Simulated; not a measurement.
# SnO2: a trial structure relaxed, part 2 of 3

Where does this trial cell of SnO2 go when cell and atoms are let free?

DFT PBE, scalar-relativistic, plane waves, PAW. Earlier steps stand in the parts before.

**3. Coarse relaxation**

The input, input.yaml:

```yaml
crystal:
  lattice:
    - [6.14030902, 0.0, 0.0]
    - [-3.07015451, 5.31766359, 0.0]
    - [0.0, 0.0, 10.02708318]
  atoms:
    - { symbol: Sn, position: [0.33333333, 0.66666667, 0.93749999] }
    - { symbol: Sn, position: [0.66666667, 0.33333333, 0.43749999] }
    - { symbol: Sn, position: [0.66666667, 0.33333333, 0.06250001] }
    - { symbol: Sn, position: [0.33333333, 0.66666667, 0.56250001] }
    - { symbol: O, position: [0.0, 0.5, 0.0] }
    - { symbol: O, position: [0.5, 0.5, 0.0] }
    - { symbol: O, position: [0.5, 0.0, 0.0] }
    - { symbol: O, position: [0.33333333, 0.66666667, 0.78490546] }
    - { symbol: O, position: [0.66666667, 0.33333333, 0.21509454] }
    - { symbol: O, position: [0.5, 0.0, 0.5] }
    - { symbol: O, position: [0.5, 0.5, 0.5] }
    - { symbol: O, position: [0.0, 0.5, 0.5] }
basis:
  ecutwfc: 420
kpoints:
  mp_grid: { grid: [3, 3, 2] }
hamiltonian:
  xc: pbe
scf:
  occupations: { method: gaussian, width: 0.1 }
  lower_state_search: "off"
output:
  forces: true
  stress: true
  eigenvalues: true
relax:
  adjacent_minimum: "off"
  f_tol: 0.04
  max_steps: 70
  cell: { stress_tol: 0.4 }
```

The run is started by

```console
$ dft run input.yaml --threads 1 --pin off --max-ram 2560MiB --backend cpu --events-out ev --progress --plain --runs-dir out
```

Log:

```text
Warning: RAYON_NUM_THREADS=1 ignored (pool sized by the plan → 1); use --threads N
Engine: dft, aarch64-unknown-linux-gnu
Pseudopotentials: kind: paw
Pseudopotential: Sn, paw, valence charge 14, recommended cutoff 420 eV (normal), Sn.paw
Pseudopotential: O, paw, valence charge 6, recommended cutoff 420 eV (normal), O.paw
Functional definition: PBE
  parameter kappa = 0.804
  parameter beta = 0.06672455060314922
  exchange = pbe_x(kappa = kappa, mu = beta*pi^2/3)
  correlation = pbe_c(beta = beta)
Crystal: 12 atoms, lattice volume = 327.405 Å³
Basis set: ecut = 420 eV, 6363 PW (Γ), exchange–correlation on 90×90×144 points (8 copies of the dense FFT grid, shifted against one another)
Bands: 64, of which v1, the nominal top of the filled ones, is band 52 counted from 1 (51 counted from 0)
Symmetry: 12 space group operations
Space group: P-3m1 (ITA 164), of the structure as read, at distance tolerance 6.9e-5 Å
k-points: 6 of 18
Non-local potential: Sn, projectors of the file, l = 0: 2, l = 1: 2, l = 2: 2, l = 3: 2
Non-local potential: O, projectors of the file, l = 0: 2, l = 1: 2, l = 2: 1
PAW form: soft (Blöchl's): semilocal exchange-correlation on the pseudo side does not see the compensation charge
PAW one-centre angular grid: Sn, 590 points (default); XC on 64 Gauss nodes
PAW one-centre angular grid: O, 110 points (default); XC on 64 Gauss nodes
Initial density: superposition of atomic densities (neutral atoms: chi_scale 0, normalization atom), corrected by the library's trained network
Initial wavefunctions: pseudopotential atomic-orbital guess
Functional: x = pbe(κ = 0.804, μ = 0.2195149727645171), c = pbe(β = 0.06672455060314922)
SCF iter   1: F=—  HF=-28621.285816 eV  |F-HF|=—  |Δ(HF+E_count)|=         —  Δρ=3.59e-3  dr2=1.23e-1  ethr=1.77e-3  ⟨swp⟩=6.2  Hψ=1809  notcnv=0  defer=15
preconditioner: auto → Resta (q_TF=auto, 2.254 Å⁻¹)  ε∞=2.4  [insulator: Δε(μ)=0.667 eV  Ē_g=17.969 eV  σ=0.100 eV  W_gap=1.00  n_scr=66 (ndim 8)  ℏωp=20.9 eV  f_vac=0.448  D(μ)=0.00/eV (n_scr^D=0)  ε∞_Penn≈2.4  vacuum switching on, ρ_ref=2.3e-2 e/Å³]
SCF iter   2: F=—  HF=-28621.255803 eV  |F-HF|=—  |Δ(HF+E_count)|=   3.00e-2  Δρ=3.06e-3  dr2=2.40e-2  ethr=1.19e-4  ⟨swp⟩=2.2  Hψ=587  notcnv=0  defer=26
preconditioner: auto → LDOS  [insulator: Δε(μ)=0.163 eV  Ē_g=17.895 eV  σ=0.100 eV  W_gap=0.73  n_scr=66 (ndim 8)  ℏωp=20.9 eV  f_vac=0.451  D(μ)=1.09/eV (n_scr^D=2)  ε∞_Penn≈2.4  β→1.0]
SCF iter   3: F=—  HF=-28621.252333 eV  |F-HF|=—  |Δ(HF+E_count)|=   3.47e-3  Δρ=1.04e-3  dr2=4.66e-3  ethr=2.30e-5  ⟨swp⟩=2.0  Hψ=564  notcnv=0  defer=26
SCF iter   4: F=—  HF=-28621.251727 eV  |F-HF|=—  |Δ(HF+E_count)|=   6.06e-4  Δρ=4.60e-4  dr2=5.19e-4  ethr=4.48e-6  ⟨swp⟩=2.0  Hψ=460  notcnv=0  defer=26
SCF iter   5: F=—  HF=-28621.251674 eV  |F-HF|=—  |Δ(HF+E_count)|=   5.30e-5  Δρ=1.58e-4  dr2=8.10e-5  ethr=4.99e-7  ⟨swp⟩=2.0  Hψ=490  notcnv=0  defer=26
SCF iter   6: F=—  HF=-28621.252185 eV  |F-HF|=—  |Δ(HF+E_count)|=   5.11e-4  Δρ=7.05e-5  dr2=1.50e-5  ethr=7.79e-8  ⟨swp⟩=2.0  Hψ=678  notcnv=0  defer=26
SCF iter   7: F=—  HF=-28621.252184 eV  |F-HF|=—  |Δ(HF+E_count)|=   1.24e-6  Δρ=1.18e-5  dr2=5.47e-7  ethr=1.45e-8  ⟨swp⟩=2.0  Hψ=498  notcnv=0  defer=26
SCF iter   8: F=-28621.252184 eV  HF=-28621.252184 eV  |F-HF|=1.94e-8  |Δ(HF+E_count)|=   6.18e-8  Δρ=4.73e-6  dr2=5.16e-8  ethr=9.62e-11  ⟨swp⟩=14.7  Hψ=2071  notcnv=0
SCF 1 converged in 8 iterations: F = -28621.252184 eV  dr2 = 5.16e-8
relax step   1: F+E_penalty+E_count = -28621.25218358 eV  Δ(F+E_penalty+E_count) = +0.000e0 eV  max|allowed force component| = 3.070e1 eV/Å  Δτ_max = 0.0000 Å  P = +17.984 GPa  Ω = 327.405 Å³  (8 SCF iters, dr2 threshold 1.00e-7 eV, accepted)
Crystal: 12 atoms, lattice volume = 335.528 Å³
Basis set: ecut = 420 eV, 6591 PW (Γ), exchange–correlation on 90×90×144 points (8 copies of the dense FFT grid, shifted against one another)
Initial density: handed on by an earlier stage of this run
Initial wavefunctions: those handed on with the density
iter 1 solved again at ethr=9.31e-4 eV; its pass at ethr=3.10e-3 eV (dr2=9.68e-1 eV) is discarded
SCF iter   1: F=—  HF=-28629.829260 eV  |F-HF|=—  |Δ(HF+E_count)|=         —  Δρ=1.87e-2  dr2=9.77e-1  ethr=9.31e-4  ⟨swp⟩=3.7  Hψ=1933  notcnv=0
preconditioner: auto → Resta (q_TF=auto, 2.244 Å⁻¹)  ε∞=2.3  [insulator: Δε(μ)=0.702 eV  Ē_g=17.818 eV  σ=0.100 eV  W_gap=1.00  n_scr=66 (ndim 8)  ℏωp=20.7 eV  f_vac=0.458  D(μ)=0.00/eV (n_scr^D=0)  ε∞_Penn≈2.3  vacuum switching on, ρ_ref=2.3e-2 e/Å³]
SCF iter   2: F=—  HF=-28629.533051 eV  |F-HF|=—  |Δ(HF+E_count)|=   2.96e-1  Δρ=8.68e-3  dr2=1.06e-1  ethr=9.31e-4  ⟨swp⟩=4.3  Hψ=982  notcnv=0  defer=17
SCF iter   3: F=—  HF=-28629.514686 eV  |F-HF|=—  |Δ(HF+E_count)|=   1.84e-2  Δρ=3.60e-3  dr2=2.26e-2  ethr=1.02e-4  ⟨swp⟩=2.0  Hψ=608  notcnv=0  defer=19
SCF iter   4: F=—  HF=-28629.512443 eV  |F-HF|=—  |Δ(HF+E_count)|=   2.24e-3  Δρ=1.21e-3  dr2=2.04e-3  ethr=2.18e-5  ⟨swp⟩=2.0  Hψ=518  notcnv=0  defer=19
SCF iter   5: F=—  HF=-28629.512842 eV  |F-HF|=—  |Δ(HF+E_count)|=   4.00e-4  Δρ=4.46e-4  dr2=4.66e-4  ethr=1.96e-6  ⟨swp⟩=2.2  Hψ=549  notcnv=0  defer=19
SCF iter   6: F=—  HF=-28629.513202 eV  |F-HF|=—  |Δ(HF+E_count)|=   3.60e-4  Δρ=1.09e-4  dr2=2.73e-5  ethr=4.48e-7  ⟨swp⟩=2.0  Hψ=516  notcnv=0  defer=19
SCF iter   7: F=—  HF=-28629.513210 eV  |F-HF|=—  |Δ(HF+E_count)|=   7.30e-6  Δρ=2.97e-5  dr2=1.98e-6  ethr=2.62e-8  ⟨swp⟩=2.0  Hψ=505  notcnv=0  defer=19
SCF iter   8: F=-28629.513210 eV  HF=-28629.513210 eV  |F-HF|=4.84e-7  |Δ(HF+E_count)|=   6.72e-7  Δρ=1.67e-5  dr2=6.95e-7  ethr=1.15e-9  ⟨swp⟩=16.7  Hψ=2258  notcnv=0
SCF 2 converged in 8 iterations: F = -28629.513210 eV  dr2 = 6.95e-7
relax step   2: F+E_penalty+E_count = -28629.51320971 eV  Δ(F+E_penalty+E_count) = -8.261e0 eV  max|allowed force component| = 7.748e0 eV/Å  Δτ_max = 0.1916 Å  P = +5.716 GPa  Ω = 335.528 Å³  energy of the carried Pulay correction = -2.223e-2 eV  (8 SCF iters, dr2 threshold 1.20e-6 eV, accepted)
Crystal: 12 atoms, lattice volume = 350.118 Å³
Basis set: ecut = 420 eV, 6779 PW (Γ), exchange–correlation on 90×90×144 points (8 copies of the dense FFT grid, shifted against one another)
iter 1 solved again at ethr=4.70e-4 eV; its pass at ethr=3.10e-3 eV (dr2=4.89e-1 eV) is discarded
SCF iter   1: F=—  HF=-28630.840129 eV  |F-HF|=—  |Δ(HF+E_count)|=         —  Δρ=1.49e-2  dr2=4.94e-1  ethr=4.70e-4  ⟨swp⟩=2.5  Hψ=1816  notcnv=0
preconditioner: auto → Resta (q_TF=auto, 2.229 Å⁻¹)  ε∞=2.3  [insulator: Δε(μ)=1.119 eV  Ē_g=17.716 eV  σ=0.100 eV  W_gap=1.00  n_scr=66 (ndim 8)  ℏωp=20.2 eV  f_vac=0.467  D(μ)=0.00/eV (n_scr^D=0)  ε∞_Penn≈2.3  vacuum switching on, ρ_ref=2.3e-2 e/Å³]
SCF iter   2: F=—  HF=-28630.702465 eV  |F-HF|=—  |Δ(HF+E_count)|=   1.38e-1  Δρ=6.82e-3  dr2=6.29e-2  ethr=4.70e-4  ⟨swp⟩=4.8  Hψ=668  notcnv=0
SCF iter   3: F=—  HF=-28630.691499 eV  |F-HF|=—  |Δ(HF+E_count)|=   1.10e-2  Δρ=2.76e-3  dr2=1.37e-2  ethr=6.04e-5  ⟨swp⟩=2.0  Hψ=609  notcnv=0  defer=2
SCF iter   4: F=—  HF=-28630.689676 eV  |F-HF|=—  |Δ(HF+E_count)|=   1.82e-3  Δρ=7.48e-4  dr2=9.50e-4  ethr=1.32e-5  ⟨swp⟩=2.2  Hψ=508  notcnv=0  defer=2
SCF iter   5: F=—  HF=-28630.689391 eV  |F-HF|=—  |Δ(HF+E_count)|=   2.85e-4  Δρ=3.17e-4  dr2=2.77e-4  ethr=9.14e-7  ⟨swp⟩=2.0  Hψ=522  notcnv=0  defer=2
SCF iter   6: F=—  HF=-28630.689345 eV  |F-HF|=—  |Δ(HF+E_count)|=   4.60e-5  Δρ=8.13e-5  dr2=1.81e-5  ethr=2.66e-7  ⟨swp⟩=2.0  Hψ=507  notcnv=0  defer=2
SCF iter   7: F=—  HF=-28630.689348 eV  |F-HF|=—  |Δ(HF+E_count)|=   2.60e-6  Δρ=3.39e-5  dr2=2.42e-6  ethr=1.74e-8  ⟨swp⟩=2.0  Hψ=516  notcnv=0  defer=2
SCF iter   8: F=-28630.689348 eV  HF=-28630.689348 eV  |F-HF|=9.68e-9  |Δ(HF+E_count)|=   3.05e-7  Δρ=1.29e-5  dr2=3.59e-7  ethr=1.15e-9  ⟨swp⟩=15.2  Hψ=2209  notcnv=0
SCF 3 converged in 8 iterations: F = -28630.689348 eV  dr2 = 3.59e-7
relax step   3: F+E_penalty+E_count = -28630.68934830 eV  Δ(F+E_penalty+E_count) = -1.176e0 eV  max|allowed force component| = 4.967e-2 eV/Å  Δτ_max = 0.1594 Å  P = +0.533 GPa  Ω = 350.118 Å³  energy of the carried Pulay correction = -6.081e-2 eV  (8 SCF iters, dr2 threshold 1.20e-6 eV, accepted)
Crystal: 12 atoms, lattice volume = 352.740 Å³
Basis set: ecut = 420 eV, 6827 PW (Γ), exchange–correlation on 90×90×144 points (8 copies of the dense FFT grid, shifted against one another)
iter 1 solved again at ethr=8.26e-6 eV; its pass at ethr=3.10e-3 eV (dr2=8.59e-3 eV) is discarded
SCF iter   1: F=—  HF=-28630.693452 eV  |F-HF|=—  |Δ(HF+E_count)|=         —  Δρ=1.96e-3  dr2=8.72e-3  ethr=8.26e-6  ⟨swp⟩=2.5  Hψ=1958  notcnv=0
preconditioner: auto → Resta (q_TF=auto, 2.226 Å⁻¹)  ε∞=2.3  [insulator: Δε(μ)=1.433 eV  Ē_g=17.777 eV  σ=0.100 eV  W_gap=1.00  n_scr=66 (ndim 8)  ℏωp=20.2 eV  f_vac=0.463  D(μ)=0.00/eV (n_scr^D=0)  ε∞_Penn≈2.3  vacuum switching on, ρ_ref=2.3e-2 e/Å³]
SCF iter   2: F=—  HF=-28630.691033 eV  |F-HF|=—  |Δ(HF+E_count)|=   2.42e-3  Δρ=8.46e-4  dr2=1.50e-3  ethr=8.26e-6  ⟨swp⟩=3.2  Hψ=690  notcnv=0
SCF iter   3: F=—  HF=-28630.690773 eV  |F-HF|=—  |Δ(HF+E_count)|=   2.60e-4  Δρ=3.65e-4  dr2=3.86e-4  ethr=1.44e-6  ⟨swp⟩=2.0  Hψ=549  notcnv=0
SCF iter   4: F=—  HF=-28630.690433 eV  |F-HF|=—  |Δ(HF+E_count)|=   3.40e-4  Δρ=1.10e-4  dr2=4.45e-5  ethr=3.71e-7  ⟨swp⟩=2.2  Hψ=532  notcnv=0
SCF iter   5: F=—  HF=-28630.690436 eV  |F-HF|=—  |Δ(HF+E_count)|=   3.30e-6  Δρ=5.77e-5  dr2=9.17e-6  ethr=4.28e-8  ⟨swp⟩=2.3  Hψ=562  notcnv=0
SCF iter   6: F=-28630.690435 eV  HF=-28630.690435 eV  |F-HF|=1.25e-7  |Δ(HF+E_count)|=   7.76e-7  Δρ=1.20e-5  dr2=3.15e-7  ethr=1.15e-9  ⟨swp⟩=8.7  Hψ=2159  notcnv=0
SCF 4 converged in 6 iterations: F = -28630.690435 eV  dr2 = 3.15e-7
relax step   4: F+E_penalty+E_count = -28630.69043543 eV  Δ(F+E_penalty+E_count) = -1.087e-3 eV  max|allowed force component| = 1.141e-2 eV/Å  Δτ_max = 0.0107 Å  P = -0.085 GPa  Ω = 352.740 Å³  energy of the carried Pulay correction = -6.757e-2 eV  (6 SCF iters, dr2 threshold 1.20e-6 eV, accepted)
Initial wavefunctions: pseudopotential atomic-orbital guess (no wavefunctions were taken with the density)
iter 1 solved again at ethr=2.37e-7 eV; its pass at ethr=3.10e-3 eV (dr2=2.47e-4 eV) is discarded
SCF iter   1: F=—  HF=-28630.771577 eV  |F-HF|=—  |Δ(HF+E_count)|=         —  Δρ=5.50e-4  dr2=1.53e-4  ethr=2.37e-7  ⟨swp⟩=3.2  Hψ=2742  notcnv=0
preconditioner: auto → Resta (q_TF=auto, 2.226 Å⁻¹)  ε∞=2.3  [insulator: Δε(μ)=1.436 eV  Ē_g=17.778 eV  σ=0.100 eV  W_gap=1.00  n_scr=66 (ndim 8)  ℏωp=20.2 eV  f_vac=0.461  D(μ)=0.00/eV (n_scr^D=0)  ε∞_Penn≈2.3  vacuum switching on, ρ_ref=2.3e-2 e/Å³]
SCF iter   2: F=—  HF=-28630.773544 eV  |F-HF|=—  |Δ(HF+E_count)|=   1.97e-3  Δρ=2.57e-4  dr2=4.41e-5  ethr=1.47e-7  ⟨swp⟩=2.2  Hψ=611  notcnv=0
SCF iter   3: F=—  HF=-28630.773918 eV  |F-HF|=—  |Δ(HF+E_count)|=   3.74e-4  Δρ=1.05e-4  dr2=6.64e-6  ethr=4.24e-8  ⟨swp⟩=2.0  Hψ=703  notcnv=0
SCF iter   4: F=—  HF=-28630.774057 eV  |F-HF|=—  |Δ(HF+E_count)|=   1.39e-4  Δρ=8.81e-6  dr2=1.11e-7  ethr=6.38e-9  ⟨swp⟩=2.8  Hψ=593  notcnv=0
SCF iter   5: F=—  HF=-28630.774057 eV  |F-HF|=—  |Δ(HF+E_count)|=   3.41e-8  Δρ=4.59e-6  dr2=6.37e-8  ethr=1.07e-10  ⟨swp⟩=2.2  Hψ=567  notcnv=0
SCF iter   6: F=-28630.774057 eV  HF=-28630.774057 eV  |F-HF|=1.13e-10  |Δ(HF+E_count)|=   1.49e-8  Δρ=8.86e-7  dr2=3.00e-9  ethr=7.38e-12  ⟨swp⟩=7.3  Hψ=1794  notcnv=0
SCF 5 converged in 6 iterations: F = -28630.774057 eV  dr2 = 3.00e-9
relax step   5: F+E_penalty+E_count = -28630.77405690 eV  Δ(F+E_penalty+E_count) = -8.362e-2 eV  max|allowed force component| = 1.091e-2 eV/Å  Δτ_max = 0.0000 Å  P = +0.182 GPa  Ω = 352.740 Å³  stress off target by 1.83e-1 GPa  SCF on the basis re-selected at this cell (its energy is not comparable with the rows above)  (6 SCF iters)
basis re-selected at this cell: Δ(F+E_penalty+E_count) = -8.362e-2 eV, ΔP = +0.267 GPa vs the last step (what re-selecting the basis moved, of the pressure what is left beyond the Pulay correction that the steps carried, after the strain that the cell walked since its last selection, with what the two solves' SCF thresholds leave and, on support functions, any second-order correction that the steps lacked; it is no measure of the basis error at this ecutwfc). This SCF's stress stands 1.83e-1 GPa from its target on what of the cell is left free (relax.cell.stress_tol is 4.00e-1 GPa) and its largest allowed force component is 1.09e-2 eV/Å (relax.f_tol is 4.00e-2 eV/Å): within both
SCF converged after 6 iterations
Free energy (F): -28630.774057 eV
Harris-Foulkes:  -28630.774057 eV  (|F-HF|=1.13e-10)
Internal energy: -28630.774057 eV  (E = F + TS)
E sigma→0 (E₀):  -28630.774057 eV
Fermi energy:    -0.029023 eV
--- Per-component energies (eV) ---
  E_band       = -1210.765232
  E_kinetic    = 2146.190166
  E_local      = -13583.691476  (includes V_loc(G=0)·N_el)
  E_nonlocal   = 270.475571
  E_hartree    = 6425.157152
  E_xc         = -2098.726276
  E_vxc        = -1112.177665  (∫ρ·V_xc dr)
  E_paw        = -17859.499979  (= ΣΔE_a)
  E_vpaw       = -1781.890839  (= ΣTr[D̂ρ^β])
  E_aug_tail   = 0.019851  (compensation charges beyond the density's cutoff)
  E_ewald      = -3930.699066
  E_smearing   = -0.000000  (= −TS)
  E_closure    = -0.000000  (closes the sum)
  Σ components = -28630.774057   (vs F -28630.774057, Δ=0.00e0)
--- Forces (eV/Å), atoms counted from 1 ---
  atom   1  Sn     0.00000000    -0.00000000     0.01090554
  atom   2  Sn     0.00000000     0.00000000     0.00611678
  atom   3  Sn     0.00000000     0.00000000    -0.01090554
  atom   4  Sn     0.00000000    -0.00000000    -0.00611678
  atom   5  O      0.00000000     0.00000000    -0.00000000
  atom   6  O      0.00000000     0.00000000     0.00000000
  atom   7  O      0.00000000     0.00000000     0.00000000
  atom   8  O     -0.00000000    -0.00000000     0.00027127
  atom   9  O      0.00000000     0.00000000    -0.00027127
  atom  10  O     -0.00000000     0.00000000     0.00000000
  atom  11  O      0.00000000     0.00000000     0.00000000
  atom  12  O     -0.00000000     0.00000000     0.00000000
  max |Σ_I F_I| component: 1.79e-18 eV/Å
--- Stress (GPa, compression-positive) ---
        0.181222       0.000000       0.000000
        0.000000       0.181222      -0.000000
        0.000000      -0.000000       0.183449
  P = ⅓ Tr σ = 0.1820 GPa (1.820 kbar)
--- Band table (eV; the first three rows and the last of 6) ---
  k-point 0: bands = ["-21.0354", "-21.0354", "-21.0327", "-21.0314", "-21.0314", "-20.9385", "-20.6707", "-20.5098", "-20.5098", "-20.5098", "-20.5045", "-20.5045", "-20.2749", "-20.2749", "-20.2630", "-20.2630", "-20.2408", "-20.2408", "-20.2291", "-20.2291", "-17.8511", "-17.3688", "-16.3856", "-15.7864", "-15.7864", "-15.7843", "-15.7785", "-15.7785", "-8.7348", "-7.7108", "-5.3885", "-4.3116", "-4.3116", "-4.3105", "-4.1068", "-4.1068", "-2.0847", "-1.4675", "-1.4675", "-1.4231", "-1.4231", "-1.3052", "-1.3052", "-1.1568", "-1.1568", "-1.1450", "-0.9358", "-0.9358", "-0.7642", "-0.7642", "-0.7561", "-0.7537", "0.6838", "2.4176", "5.2234", "5.8650", "6.6204", "6.7810", "6.7810", "7.0015", "7.3498", "7.3498", "7.3896", "7.5634"]
  k-point 1: bands = ["-21.0340", "-21.0340", "-21.0328", "-21.0328", "-20.9942", "-20.9938", "-20.5829", "-20.5829", "-20.5075", "-20.5075", "-20.5068", "-20.5068", "-20.2703", "-20.2703", "-20.2697", "-20.2697", "-20.2342", "-20.2342", "-20.2337", "-20.2337", "-17.6501", "-17.6485", "-16.0475", "-16.0475", "-15.7832", "-15.7832", "-15.7817", "-15.7817", "-8.2954", "-8.2938", "-4.7618", "-4.7613", "-4.2156", "-4.2156", "-4.2137", "-4.2137", "-1.7553", "-1.7537", "-1.4259", "-1.4259", "-1.4249", "-1.4249", "-1.2245", "-1.2245", "-1.2235", "-1.2235", "-0.8761", "-0.8761", "-0.8746", "-0.8746", "-0.7565", "-0.7545", "1.6227", "1.6228", "5.8263", "5.8272", "6.4106", "6.4111", "7.0619", "7.0619", "7.0626", "7.0626", "7.8610", "7.8624"]
  k-point 2: bands = ["-21.0393", "-21.0376", "-21.0350", "-21.0337", "-20.9710", "-20.8624", "-20.7660", "-20.6194", "-20.5063", "-20.5062", "-20.5006", "-20.4988", "-20.2677", "-20.2676", "-20.2560", "-20.2557", "-20.2479", "-20.2479", "-20.2363", "-20.2362", "-17.5476", "-17.0660", "-16.7096", "-16.1666", "-15.7988", "-15.7921", "-15.7898", "-15.7841", "-8.0716", "-7.0389", "-6.2179", "-5.0328", "-4.1631", "-4.1629", "-3.9474", "-3.8638", "-2.0374", "-1.8187", "-1.7246", "-1.6347", "-1.6336", "-1.4010", "-1.3357", "-1.2449", "-1.2212", "-1.1858", "-1.1163", "-1.0385", "-0.9455", "-0.8988", "-0.8576", "-0.7615", "2.0130", "3.4532", "4.4761", "5.7415", "6.2437", "6.5080", "7.0199", "7.2125", "7.4841", "7.6875", "7.7822", "8.0510"]
  k-point 5: bands = ["-21.0386", "-21.0374", "-21.0370", "-21.0370", "-20.8791", "-20.8791", "-20.7463", "-20.7463", "-20.5025", "-20.5025", "-20.5004", "-20.4997", "-20.2577", "-20.2577", "-20.2576", "-20.2576", "-20.2461", "-20.2461", "-20.2461", "-20.2461", "-17.1327", "-17.1327", "-16.6386", "-16.6386", "-15.7947", "-15.7943", "-15.7943", "-15.7933", "-7.1871", "-7.1871", "-6.0451", "-6.0451", "-4.0000", "-4.0000", "-3.9134", "-3.9117", "-1.9346", "-1.9332", "-1.8456", "-1.8456", "-1.6150", "-1.6150", "-1.2519", "-1.2513", "-1.2507", "-1.2507", "-1.1319", "-1.1319", "-0.8957", "-0.8953", "-0.8953", "-0.8948", "3.2255", "3.2255", "4.6783", "4.6783", "6.4119", "6.4122", "7.5700", "7.5700", "7.6466", "7.6466", "7.9910", "7.9914"]
--- Relaxed structure (4 steps of the walk, 4 accepted, 1 SCFs on fresh bases) ---
  F+E_penalty+E_count = -28630.77405690 eV   max|allowed force component| = 1.091e-2 eV/Å   (the final SCF, on the basis selected at the relaxed cell)
  cell:  # Å, volume = 352.7399 Å³
    - [6.294533570637243, 0.0, 0.0]
    - [-3.1472667853186214, 5.451225977145823, -1.270896402246547e-83]
    - [0.0, -2.396425368535923e-83, 10.280088028931324]
  atoms:
    - { symbol: Sn, position: [0.33333333333333337, 0.6666666666666667, 0.9374818014753293] }
    - { symbol: Sn, position: [0.6666666666666666, 0.33333333333333337, 0.4375227536800644] }
    - { symbol: Sn, position: [0.6666666666666666, 0.33333333333333337, 0.06251819852467075] }
    - { symbol: Sn, position: [0.33333333333333337, 0.6666666666666667, 0.5624772463199357] }
    - { symbol: O, position: [-1.358698349855363e-168, 0.5, 0.0] }
    - { symbol: O, position: [0.5, 0.5, 0.0] }
    - { symbol: O, position: [0.5, 9.004096910496663e-35, 2.2013136429275836e-134] }
    - { symbol: O, position: [0.33333333333333337, 0.6666666666666667, 0.749980643751313] }
    - { symbol: O, position: [0.6666666666666666, 0.33333333333333337, 0.2500193562486871] }
    - { symbol: O, position: [0.5, -1.0311954562300648e-34, 0.5] }
    - { symbol: O, position: [0.5, 0.5, 0.5] }
    - { symbol: O, position: [1.0990304651572407e-84, 0.5, 0.5] }
```

Run time: 60 s. Hardware: 1 thread of Arm Neoverse V1, shared host; peak memory 0.56 GiB.

Relaxation path:

```csv
step,energy from step 1 (eV/cell),largest force component (eV/Å),pressure (GPa),volume (Å³)
1,0.0000,30.7029,17.98,327.41
2,-8.2610,7.7483,5.72,335.53
3,-9.4372,0.0497,0.53,350.12
4,-9.4383,0.0114,-0.09,352.74
5,-9.5219,0.0109,0.18,352.74
```

Step 1 is the start. Step 5 repeats the geometry before it on a plane-wave basis chosen anew for that cell, so its energy need not be comparable with the rows above.

|  | before | after | change |
| --- | --- | --- | --- |
| a (Å) | 6.140 | 6.295 | +2.5 % |
| b (Å) | 6.140 | 6.295 | +2.5 % |
| c (Å) | 10.027 | 10.280 | +2.5 % |
| volume (Å³/atom) | 27.28 | 29.39 | +7.7 % |
| shortest distance (Å) | 1.530 | 1.927 | +26.0 % |
| space group (0.01 Å) | P-3m1 | P6_3/mmc | changed |

(Part 2 of 3 ends here.)
